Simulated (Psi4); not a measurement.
**HSE06/def2-SVP run of [CSO3F3]− (SMILES [O-]S(=O)(=O)C(F)(F)F)**

Aim: the vertical ionisation energy of [CSO3F3]− at HSE06/def2-SVP, from 2 runs. 

The results are computed with Psi4 1.11.

5 further runs of the same task are left out: 3 that didn't finish, 2 set aside as unsound or not needed.

## 1. The molecule

[CSO3F3]− has 8 atoms, charge -1, and is taken as a singlet. SMILES: `[O-]S(=O)(=O)C(F)(F)F`. Geometry: relaxed at PBE0-D4/def2-TZVPD.

Bond lengths: O1–S2 1.447 Å, S2–O3 1.447 Å, S2–O4 1.447 Å, S2–C5 1.853 Å, C5–F6 1.341 Å, C5–F7 1.341 Å, C5–F8 1.341 Å. Some angles: O1–S2–O3 115.5°, O1–S2–O4 115.5°, O1–S2–C5 102.4°, O3–S2–O4 115.5°, O3–S2–C5 102.4°, O4–S2–C5 102.4°, S2–C5–F6 111.9°, S2–C5–F7 111.9°, S2–C5–F8 111.9°, F6–C5–F7 106.9°.

## 2. A single-point energy at HSE06/def2-SVP

Contents of calc.inp:

```
memory 2200 MB

molecule m {
  -1 1
  O     -0.452120    -1.793850     0.534600
  S      0.514500    -0.855220     0.007850
  O      1.622110    -0.542800     0.884460
  O      0.853150    -1.026290    -1.388190
  C     -0.440870     0.732840    -0.006730
  F     -0.854330     1.079580     1.221330
  F      0.292430     1.753940    -0.474640
  F     -1.534870     0.651830    -0.778680
  units angstrom
  symmetry c1
  no_reorient
  no_com
}

set basis def2-SVP
set puream true
set e_convergence 1e-09
set d_convergence 1e-08
set scf_type pk
set dft_radial_points 99
set dft_spherical_points 590

e, wfn = energy("hse06", return_wfn=True)
oeprop(wfn, "WIBERG_LOWDIN_INDICES", "LOWDIN_CHARGES", "MAYER_INDICES", title="HSE06")
print_variables()
```

Launch:

```bash
$ psi4 calc.inp calc.out -n 1
```

calc.out:

```text
[...]
  Running in c1 symmetry.
[...]
  Nuclear repulsion =  555.370021778111777
[...]
  Multiplicity = 1
[...]
  Nalpha       = 37
  Nbeta        = 37
[...]
    Number of basis functions: 116
[...]
   @RKS iter   1:  -959.91938958804872    6.08436e-01   9.19494e-03 DIIS/ADIIS
[...]
   @RKS iter  12:  -960.32263299235888    1.92131e-11   1.04552e-09 DIIS
[...]
    Orbital Energies [Eh]
    ---------------------
    Doubly Occupied:
       1A    -89.022283     2A    -24.636678     3A    -24.636603
       4A    -24.636602     5A    -18.978397     6A    -18.978330
       7A    -18.978329     8A    -10.287753     9A     -7.982450
      10A     -5.922856    11A     -5.922487    12A     -5.922487
      13A     -1.160786    14A     -1.066232    15A     -1.066231
      16A     -0.950896    17A     -0.801919    18A     -0.801915
      19A     -0.560930    20A     -0.470714    21A     -0.440095
      22A     -0.440094    23A     -0.351423    24A     -0.319068
      25A     -0.319067    26A     -0.284990    27A     -0.281586
      28A     -0.281585    29A     -0.262832    30A     -0.262832
      31A     -0.257157    32A     -0.153842    33A     -0.153841
      34A     -0.121124    35A     -0.121122    36A     -0.109043
[...]
  @RKS Final Energy:  -960.32263299235888
   => Energetics <=
    Nuclear Repulsion Energy =            555.3700217781117772
    One-Electron Energy =               -2448.6752296174881849
    Two-Electron Energy =                1000.9088633591436519
    DFT Exchange-Correlation Energy =     -67.9262885121261633
    Empirical Dispersion Energy =           0.0000000000000000
    VV10 Nonlocal Energy =                  0.0000000000000000
    Total Energy =                       -960.3226329923588764
[...]
 Multipole Moments:
 ------------------------------------------------------------------------------------
     Multipole            Electronic (a.u.)      Nuclear  (a.u.)        Total (a.u.)
 ------------------------------------------------------------------------------------
 L = 1.  Multiply by 2.5417464519 to convert [e a0] to [Debye]
 Dipole X            :         -6.3555109            5.4820388           -0.8734721
 Dipole Y            :         10.5638692           -9.1119759            1.4518932
 Dipole Z            :         -0.0969756            0.0836582           -0.0133175
 Magnitude           :                                                    1.6944394
[...]
```

Run time: 50 s. Hardware: 1 thread of Intel Xeon Platinum 8375C at 2.90GHz (Ice Lake), shared host; peak memory 0.93 GiB.

## 3. Doublet neutral CSO3F3: energy and forces at UHSE06/def2-SVP

Contents of cf3o3s.json:

```json
{
 "schema_name": "qcschema_input",
 "schema_version": 1,
 "molecule": {
  "schema_name": "qcschema_molecule",
  "schema_version": 2,
  "symbols": ["O", "S", "O", "O", "C", "F", "F", "F"],
  "geometry": [-0.85438298, -3.38988521, 1.01024759, 0.97226409, -1.61613158, 0.01483435, 3.06534364, -1.02574334, 1.67138717, 1.61221984, -1.93940702, -2.62329891, -0.83312356, 1.38486689, -0.01271786, -1.61444972, 2.04011053, 2.30797921, 0.55261261, 3.31446624, -0.89693961, -2.90048394, 1.23178018, -1.47149194],
  "molecular_charge": 0,
  "molecular_multiplicity": 2,
  "fix_symmetry": "c1"
 },
 "driver": "gradient",
 "model": {
  "method": "hse06",
  "basis": "def2-SVP"
 },
 "keywords": {
  "reference": "uks",
  "puream": true,
  "e_convergence": 1e-09,
  "d_convergence": 1e-08,
  "scf_type": "pk",
  "dft_radial_points": 99,
  "dft_spherical_points": 590,
  "maxiter": 100,
  "scf_properties": ["WIBERG_LOWDIN_INDICES", "QUADRUPOLE", "MAYER_INDICES"]
 }
}
```

Launch:

```bash
$ psi4 --qcschema cf3o3s.json -n 1 --memory 2200MB
```

stdout:

```text
[...]
  Running in c1 symmetry.
[...]
  Nuclear repulsion =  555.370021796957303
[...]
  Multiplicity = 2
[...]
  Nalpha       = 37
  Nbeta        = 36
[...]
    Number of basis functions: 116
[...]
   @UKS iter   1:  -959.71961896790219    8.08207e-01   8.76112e-03 ADIIS/DIIS
[...]
   @UKS iter  17:  -960.14448361563984   -5.22959e-12   2.49641e-09 DIIS
[...]
   @S^2 Observed:                7.643296529E-01
[...]
    Orbital Energies [Eh]
    ---------------------
    Alpha Occupied:
       1A    -89.299402     2A    -24.827478     3A    -24.827404
       4A    -24.827403     5A    -19.305316     6A    -19.305246
       7A    -19.305244     8A    -10.505484     9A     -8.262631
      10A     -6.202990    11A     -6.202990    12A     -6.201290
      13A     -1.353226    14A     -1.256356    15A     -1.256354
      16A     -1.255109    17A     -1.116585    18A     -1.116584
      19A     -0.781118    20A     -0.688954    21A     -0.630177
      22A     -0.630176    23A     -0.628601    24A     -0.568763
      25A     -0.568762    26A     -0.518451    27A     -0.503079
      28A     -0.503079    29A     -0.469716    30A     -0.469715
      31A     -0.467140    32A     -0.467139    33A     -0.442558
      34A     -0.417594    35A     -0.417594    36A     -0.405327
[...]
  @UKS Final Energy:  -960.14448361563984
   => Energetics <=
    Nuclear Repulsion Energy =            555.3700217969573032
    One-Electron Energy =               -2430.5499086059107867
    Two-Electron Energy =                 982.6008260986252481
    DFT Exchange-Correlation Energy =     -67.5654229053115358
    Empirical Dispersion Energy =           0.0000000000000000
    VV10 Nonlocal Energy =                  0.0000000000000000
    Total Energy =                       -960.1444836156398424
[...]
 Multipole Moments:
 ------------------------------------------------------------------------------------
     Multipole            Electronic (a.u.)      Nuclear  (a.u.)        Total (a.u.)
 ------------------------------------------------------------------------------------
 L = 1.  Multiply by 2.5417464519 to convert [e a0] to [Debye]
 Dipole X            :         -2.0346371            2.0702787            0.0356416
 Dipole Y            :          3.3820545           -3.4413043           -0.0592497
 Dipole Z            :         -0.0310565            0.0315862            0.0005298
 Magnitude           :                                                    0.0691458
 L = 2.  Multiply by 1.3450342976 to convert [e a0^2] to [Debye ang]
 Quadrupole XX       :       -260.0096504          222.6625191          -37.3471313
 Quadrupole XY       :        103.3134936         -103.7879737           -0.4744801
[...]
  -Total Gradient:
     Atom            X                  Y                   Z
    ------   -----------------  -----------------  -----------------
       1        0.010608145002     0.031210475379    -0.010228276704
       2        0.034725400044    -0.057727732693     0.000537532527
       3       -0.029190596571     0.007197797249    -0.016949906991
       4       -0.014436560130     0.016488768013     0.026657156707
       5        0.023598428194    -0.039229749345     0.000360682035
       6       -0.009701651133     0.013346764985     0.009922597571
       7       -0.000337571747     0.018850404739    -0.003919873657
       8       -0.015268577253     0.009859354945    -0.006388817206
[...]
```

The result, in JSON:

```text
{
 "driver": "gradient",
 "model": {
  "method": "hse06",
  "basis": "def2-SVP"
 },
 "success": true,
 "return_result": [0.010608145002067693, 0.031210475378977975, -0.010228276704134676, 0.0347254000441282, -0.05772773269296207, 0.0005375325274161029, -0.02919059657144879, 0.0071977972485879615, -0.016949906991183372, -0.014436560129967232, 0.01648876801292916, 0.02665715670690494, 0.02359842819418935, -0.03922974934457285, 0.00036068203537106065, -0.009701651132829808, 0.01334676498505026, 0.009922597571406455, -0.0003375717474022599, 0.01885040473908084, -0.003919873657236103, -0.015268577253004512, 0.009859354945338185, -0.006388817206237268],
 "properties": {
  "calcinfo_nbasis": 116,
  "calcinfo_nmo": 116,
  "calcinfo_nalpha": 37,
  "calcinfo_nbeta": 36,
  "calcinfo_natom": 8,
  "nuclear_repulsion_energy": 555.3700217969573,
  "return_energy": -960.1444836156398,
  "return_gradient": [0.010608145002067693, 0.031210475378977975, -0.010228276704134676, 0.0347254000441282, -0.05772773269296207, 0.0005375325274161029, -0.02919059657144879, 0.0071977972485879615, -0.016949906991183372, -0.014436560129967232, 0.01648876801292916, 0.02665715670690494, 0.02359842819418935, -0.03922974934457285, 0.00036068203537106065, -0.009701651132829808, 0.01334676498505026, 0.009922597571406455, -0.0003375717474022599, 0.01885040473908084, -0.003919873657236103, -0.015268577253004512, 0.009859354945338185, -0.006388817206237268],
  "scf_one_electron_energy": -2430.549908605911,
  "scf_two_electron_energy": 982.6008260986252,
  "scf_xc_energy": -67.56542290531154,
  "scf_dipole_moment": [0.03564162426408535, -0.05924974336488198, 0.000529774313775544],
  "scf_total_energy": -960.1444836156398,
  "scf_total_gradient": [0.010608145002067693, 0.031210475378977975, -0.010228276704134676, 0.0347254000441282, -0.05772773269296207, 0.0005375325274161029, -0.02919059657144879, 0.0071977972485879615, -0.016949906991183372, -0.014436560129967232, 0.01648876801292916, 0.02665715670690494, 0.02359842819418935, -0.03922974934457285, 0.00036068203537106065, -0.009701651132829808, 0.01334676498505026, 0.009922597571406455, -0.0003375717474022599, 0.01885040473908084, -0.003919873657236103, -0.015268577253004512, 0.009859354945338185, -0.006388817206237268],
  "scf_iterations": 17
 }
}
```

Run time: 2 min. Hardware: 1 thread of Intel Xeon Platinum 8375C at 2.90GHz (Ice Lake), shared host; peak memory 0.94 GiB.

## 4. Results

At HSE06/def2-SVP:

```
                                                                quantity          value
                                         singlet [CSO3F3]−: total energy  -960.32263 Eh
                                          singlet [CSO3F3]−: HOMO energy       -1.89 eV
                                          singlet [CSO3F3]−: LUMO energy        7.69 eV
singlet [CSO3F3]−: HOMO–LUMO gap (to an unbound level, set by the basis)        9.58 eV
                                    doublet neutral CSO3F3: total energy  -960.14448 Eh
                                   doublet neutral CSO3F3: dipole moment         0.18 D
              doublet neutral CSO3F3: HOMO energy (highest over α and β)       -9.96 eV
               doublet neutral CSO3F3: LUMO energy (lowest over α and β)       -7.78 eV
                                            doublet neutral CSO3F3: ⟨S²⟩          0.764
                        doublet neutral CSO3F3: largest force on an atom     3.464 eV/Å
                     vertical detachment energy (to the doublet neutral)       4.848 eV
```

Removing an electron at fixed nuclei costs 4.85 eV (468 kJ/mol). −ε(HOMO) before ionisation, 1.89 eV, is 2.96 eV below this ionisation energy.
